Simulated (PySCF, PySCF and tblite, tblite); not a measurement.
# C₇H₉F₂+: a path driven as rotation about a bond, and NMR exchange

Aim: the barrier and rate of rotation about a bond in C₇H₉F₂+ (`C[CH+]/C(F)=C/C(C)=C\F`), and what it does to NMR lines.

Computed with tblite 0.8.0 (tight binding) and PySCF 2.14.0 (DFT, with response routines of our own); each step states its level. Atoms count from 0 throughout.

## Step 1: The molecule as given

18 atoms, charge 1, multiplicity 1; geometry from: force field or distance geometry start.

Bonds of the start (Å): C0–C1 1.50, C0–H10 1.10, C0–H11 1.09, C0–H9 1.09, C1–C2 1.43, C1–H12 1.08, C2–C4 1.35, C2–F3 1.34, C4–C5 1.46, C4–H13 1.09, C5–C6 1.50, C5–C7 1.34, C6–H14 1.09, C6–H15 1.11, C6–H16 1.09, C7–F8 1.34, C7–H17 1.09.

## Step 2: GFN2-xTB relaxation, start minimum

Job settings and geometry (Å):

```
{"job": {"xc": "GFN2-xTB", "basis": "xTB", "kind": "relax"}, "charge": 1, "multiplicity": 1}
C      3.266900    -0.423400     0.246900
C      2.063100     0.467100     0.364600
C      0.762000    -0.052700     0.102500
F      0.675900    -1.352600    -0.225000
C     -0.354100     0.707900     0.148700
C     -1.731900     0.295400    -0.123400
C     -2.024100    -1.128200    -0.490400
C     -2.720500     1.189000    -0.032100
F     -2.523000     2.473700     0.287500
H      3.541100    -0.528900    -0.798100
H      3.068000    -1.415000     0.667000
H      4.100300     0.012800     0.789900
H      2.201400     1.518300     0.593000
H     -0.229600     1.761200     0.397600
H     -1.512400    -1.403100    -1.409400
H     -1.719600    -1.809900     0.327200
H     -3.094600    -1.291500    -0.650100
H     -3.777700     0.986300    -0.207900
```

On the command line:

```console
$ OMP_NUM_THREADS=1 python ens_run.py task.json out
```

This one command runs the whole study; its stages follow in the order run.

The program printed:

```text
step      E/eV     max force
  0    -775.99040    2.777
  1    -776.15827    1.152
  2    -776.19551    0.554
  3    -776.21163    0.246
  4    -776.22119    0.266
  5    -776.22508    0.163
  6    -776.22742    0.129
  7    -776.22942    0.128
  8    -776.23052    0.100
  9    -776.23121    0.068
 10    -776.23185    0.069
 11    -776.23241    0.069
 12    -776.23275    0.046
 13    -776.23295    0.039
 14    -776.23313    0.034
 15    -776.23332    0.049
 16    -776.23349    0.046
 17    -776.23364    0.032
 18    -776.23380    0.046
 19    -776.23400    0.050
 20    -776.23424    0.059
 21    -776.23452    0.047
 22    -776.23485    0.042
 23    -776.23524    0.060
 24    -776.23568    0.071
 25    -776.23615    0.064
 26    -776.23663    0.052
 27    -776.23707    0.047
 28    -776.23745    0.050
 29    -776.23776    0.047
 30    -776.23804    0.042
 31    -776.23830    0.041
 32    -776.23861    0.044
 33    -776.23901    0.054
 34    -776.23947    0.054
 35    -776.23989    0.041
 36    -776.24019    0.038
 37    -776.24043    0.035
 38    -776.24072    0.041
 39    -776.24116    0.046
 40    -776.24178    0.055
 41    -776.24242    0.062
 42    -776.24259    0.084
 43    -776.24347    0.080
 44    -776.24404    0.066
 45    -776.24542    0.062
 46    -776.24570    0.061
 47    -776.24650    0.061
 48    -776.24701    0.066
 49    -776.24804    0.083
 50    -776.24910    0.105
 51    -776.24975    0.154
 52    -776.25150    0.084
 53    -776.25292    0.079
 54    -776.25442    0.077
 55    -776.25515    0.089
 56    -776.25634    0.093
 57    -776.25700    0.062
 58    -776.25731    0.035
 59    -776.25742    0.047
 60    -776.25754    0.038
 61    -776.25769    0.028
 62    -776.25795    0.032
 63    -776.25804    0.024
 64    -776.25816    0.026
 65    -776.25828    0.033
 66    -776.25843    0.032
 67    -776.25858    0.027
 68    -776.25870    0.028
 69    -776.25880    0.024
 70    -776.25889    0.021
 71    -776.25897    0.035
 72    -776.25904    0.023
 73    -776.25914    0.024
 74    -776.25929    0.030
 75    -776.25942    0.035
 76    -776.25955    0.031
 77    -776.25967    0.029
 78    -776.25979    0.025
 79    -776.25990    0.024
 80    -776.26001    0.021
 81    -776.26012    0.023
 82    -776.26023    0.026
 83    -776.26036    0.026
 84    -776.26047    0.029
 85    -776.26056    0.026
 86    -776.26063    0.022
 87    -776.26069    0.020
 88    -776.26074    0.020
 89    -776.26079    0.019
 90    -776.26083    0.010
 91    -776.26085    0.011
 92    -776.26086    0.012
 93    -776.26088    0.011
 94    -776.26090    0.008
 95    -776.26091    0.007
 96    -776.26092    0.007
 97    -776.26093    0.007
 98    -776.26094    0.011
 99    -776.26097    0.013
100    -776.26100    0.011
101    -776.26102    0.012
102    -776.26104    0.014
103    -776.26107    0.013
104    -776.26109    0.011
105    -776.26111    0.010
106    -776.26112    0.009
107    -776.26113    0.008
108    -776.26114    0.008
109    -776.26115    0.007
110    -776.26116    0.008
111    -776.26118    0.008
112    -776.26119    0.009
113    -776.26120    0.009
114    -776.26122    0.009
115    -776.26124    0.010
116    -776.26125    0.007
117    -776.26125    0.006
118    -776.26126    0.005
119    -776.26126    0.005
120    -776.26127    0.006
121    -776.26127    0.006
122    -776.26128    0.005
123    -776.26128    0.004
124    -776.26128    0.003
```

Relaxing gained 0.271 eV and moved the atoms by 0.29 Å on average (rms).

## Step 3: Relaxed scan, rotation

Job settings and geometry (Å):

```
{"job": {"xc": "GFN2-xTB", "basis": "xTB", "coordinate": [["t", [3, 2, 1, 0], 0.25], ["t", [3, 2, 1, 12], 0.25], ["t", [4, 2, 1, 0], 0.25], ["t", [4, 2, 1, 12], 0.25]], "kind": "drive"}, "charge": 1, "multiplicity": 1}
C      3.258876    -0.393515     0.243249
C      2.051093     0.407561     0.260797
C      0.781336    -0.096283     0.055732
F      0.671363    -1.406714    -0.174755
C     -0.368949     0.691292     0.079639
C     -1.703492     0.269761    -0.117141
C     -2.082499    -1.146259    -0.391749
C     -2.688907     1.221091    -0.049371
F     -2.433078     2.479430     0.188293
H      3.960769     0.013340    -0.493507
H      3.073979    -1.446605     0.046248
H      3.792880    -0.273909     1.192913
H      2.144822     1.469614     0.446766
H     -0.206647     1.744949     0.272305
H     -1.597725    -1.504362    -1.298323
H     -1.761197    -1.793933     0.422130
H     -3.156778    -1.244369    -0.510012
H     -3.744604     1.015229    -0.184872
```

The program printed:

```text
point  coordinate     E/eV
  0    104.000     -776.21231
  1    118.100     -776.06814
  2    132.300     -775.83508
  3    146.800     -775.52323
  4    161.600     -775.15908
  5    177.000     -774.79097
  6    198.000     -775.19392
  7    212.700     -775.53918
  8    227.200     -775.82723
  9    241.400     -776.03365
 10    255.500     -776.14507
 11    269.900     -776.18917
```

The highest point is number 5, 32.8 kcal/mol above the first.

## Step 4: Nudged elastic band, leg 1

The job, as its differences from that of step 3:

```diff
@@ -1,2 +1,2 @@
-{"job": {"xc": "GFN2-xTB", "basis": "xTB", "coordinate": [["t", [3, 2, 1, 0], 0.25], ["t", [3, 2, 1, 12], 0.25], ["t", [4, 2, 1, 0], 0.25], ["t", [4, 2, 1, 12], 0.25]], "kind": "drive"}, "charge": 1, "multiplicity": 1}
+{"job": {"xc": "GFN2-xTB", "basis": "xTB", "kind": "neb"}, "charge": 1, "multiplicity": 1}
 C      3.258876    -0.393515     0.243249
```

The program printed:

```text
image   E - E0 / eV
  0       0.0000
  1       0.0792
  2       0.4742
  3       1.5218
  4       0.4054
  5       0.1422
  6       0.0694
```

The run did not converge, so its numbers are no properties of the molecule.

## Step 5: Saddle search, leg 1

Job settings and geometry (Å):

```
{"job": {"xc": "GFN2-xTB", "basis": "xTB", "kind": "saddle"}, "charge": 1, "multiplicity": 1}
C      3.030260    -0.005426    -0.207326
C      2.075982     0.082928     0.858158
C      0.677231    -0.287332     0.673194
F      0.497354    -1.617133     0.712305
C     -0.291206     0.560201     0.275713
C     -1.616800     0.216800    -0.172585
C     -2.129805    -1.177791    -0.130532
C     -2.405378     1.214740    -0.645853
F     -1.975931     2.457806    -0.745595
H      3.313248     1.036137    -0.437917
H      2.658263    -0.484418    -1.112129
H      3.989418    -0.432086     0.116282
H      2.420755     0.360302     1.850230
H     -0.042448     1.612792     0.271409
H     -1.542937    -1.828872    -0.778058
H     -2.057571    -1.583226     0.877276
H     -3.163854    -1.219186    -0.456859
H     -3.436581     1.093765    -0.947712
```

The program printed:

```text
step      E/eV     max force
  0    -774.79097   0.6544
  1    -774.77554   0.5626
  2    -774.73336   0.4638
  3    -774.70501   0.2973
  4    -774.70867   0.4540
  5    -774.72671   0.2451
  6    -774.73364   0.0989
  7    -774.73512   0.1097
  8    -774.73605   0.0167
  9    -774.73560   0.1481
 10    -774.73625   0.0285
 11    -774.73652   0.0171
 12    -774.73656   0.0051
 13    -774.73656   0.0030
lowest wavenumbers (cm-1): -1164.6 47.6 90.3 114.3 143.0 189.9
```

Point group C1; 1 imaginary mode, 1165i cm⁻¹, carried by H12, C4. Steps downhill from it reached both ends.

## Step 6: Shieldings, start: PBE0/pcSseg-1

Job settings and geometry (Å):

```
{"job": {"kind": "nmr", "xc": "PBE0", "basis": "pcSseg-1", "pop": false}, "charge": 1, "multiplicity": 1}
C      3.258876    -0.393515     0.243249
C      2.051093     0.407561     0.260797
C      0.781336    -0.096283     0.055732
F      0.671363    -1.406714    -0.174755
C     -0.368949     0.691292     0.079639
C     -1.703492     0.269761    -0.117141
C     -2.082499    -1.146259    -0.391749
C     -2.688907     1.221091    -0.049371
F     -2.433078     2.479430     0.188293
H      3.960769     0.013340    -0.493507
H      3.073979    -1.446605     0.046248
H      3.792880    -0.273909     1.192913
H      2.144822     1.469614     0.446766
H     -0.206647     1.744949     0.272305
H     -1.597725    -1.504362    -1.298323
H     -1.761197    -1.793933     0.422130
H     -3.156778    -1.244369    -0.510012
H     -3.744604     1.015229    -0.184872
```

The program printed:

```text
coarse grid: 15360 points
cycle   1  E = -470.8067035884  dE =  1.548e+00  |g| = 6.465e-01  |ddm| = 3.842e+00
cycle   2  E = -470.7089386265  dE =  9.776e-02  |g| = 9.694e-01  |ddm| = 1.366e+00
cycle   3  E = -470.8845155529  dE = -1.756e-01  |g| = 1.326e-01  |ddm| = 8.450e-01
cycle   4  E = -470.8871306721  dE = -2.615e-03  |g| = 9.375e-02  |ddm| = 2.223e-01
cycle   5  E = -470.8897741905  dE = -2.644e-03  |g| = 2.038e-02  |ddm| = 1.058e-01
cycle   6  E = -470.8898581806  dE = -8.399e-05  |g| = 5.966e-03  |ddm| = 2.218e-02
cycle   7  E = -470.8898663001  dE = -8.119e-06  |g| = 1.157e-03  |ddm| = 6.354e-03
final grid: 150016 points
cycle   8  E = -470.9564197799  dE = -5.803e-05  |g| = 8.056e-03  |ddm| = 5.587e-02
cycle   9  E = -470.9564136728  dE =  6.107e-06  |g| = 1.015e-02  |ddm| = 1.587e-02
cycle  10  E = -470.9564354098  dE = -2.174e-05  |g| = 1.876e-03  |ddm| = 9.345e-03
cycle  11  E = -470.9564359962  dE = -5.864e-07  |g| = 3.333e-04  |ddm| = 1.983e-03
cycle  12  E = -470.9564360086  dE = -1.239e-08  |g| = 2.483e-04  |ddm| = 5.803e-04
cycle  13  E = -470.9564360270  dE = -1.847e-08  |g| = 5.468e-05  |ddm| = 2.928e-04
cycle  14  E = -470.9564360277  dE = -6.236e-10  |g| = 1.810e-05  |ddm| = 5.770e-05
converged SCF energy = -470.9564360277

GIAO shielding tensors (ppm)
atom      isotropic    diamagn.    paramagn.     s11        s22        s33       span
  0 C      158.366     248.087     -89.720    123.069    168.190    183.841     60.772
  1 C      -19.911     260.861    -280.772   -149.456    -55.231    144.955    294.410
  2 C       16.492     250.820    -234.328    -59.281     29.888     78.869    138.149
  3 F      282.441     477.637    -195.196    181.172    244.864    421.286    240.115
  4 C       15.349     262.170    -246.822    -83.184    -23.198    152.427    235.611
  5 C       51.680     263.353    -211.673    -30.338     28.024    157.354    187.692
  6 C      171.540     244.505     -72.965    162.141    168.178    184.300     22.160
  7 C      -11.839     243.671    -255.510   -117.768      9.069     73.182    190.950
  8 F      168.475     474.362    -305.887      6.802     67.890    430.733    423.931
  9 H       28.355      24.721       3.633     24.801     25.476     34.787      9.986
 10 H       27.861      28.648      -0.788     23.062     28.965     31.556      8.494
 11 H       28.360      24.738       3.622     24.814     25.462     34.804      9.990
 12 H       23.004      32.512      -9.508     17.903     22.533     28.576     10.673
 13 H       23.281      34.577     -11.295     20.055     20.958     28.831      8.776
 14 H       28.811      28.886      -0.075     24.356     27.918     34.158      9.802
 15 H       28.812      28.890      -0.078     24.359     27.916     34.161      9.803
 16 H       29.433      27.762       1.671     25.032     27.593     35.674     10.642
 17 H       23.299      27.112      -3.812     20.613     22.558     26.727      6.114
```

It took 29 s on 1 thread of Arm Neoverse V1, shared host; peak memory 0.88 GiB.

This run: HOMO -12.18 eV, LUMO -8.61 eV.

(Continued in part 2 of 2.)
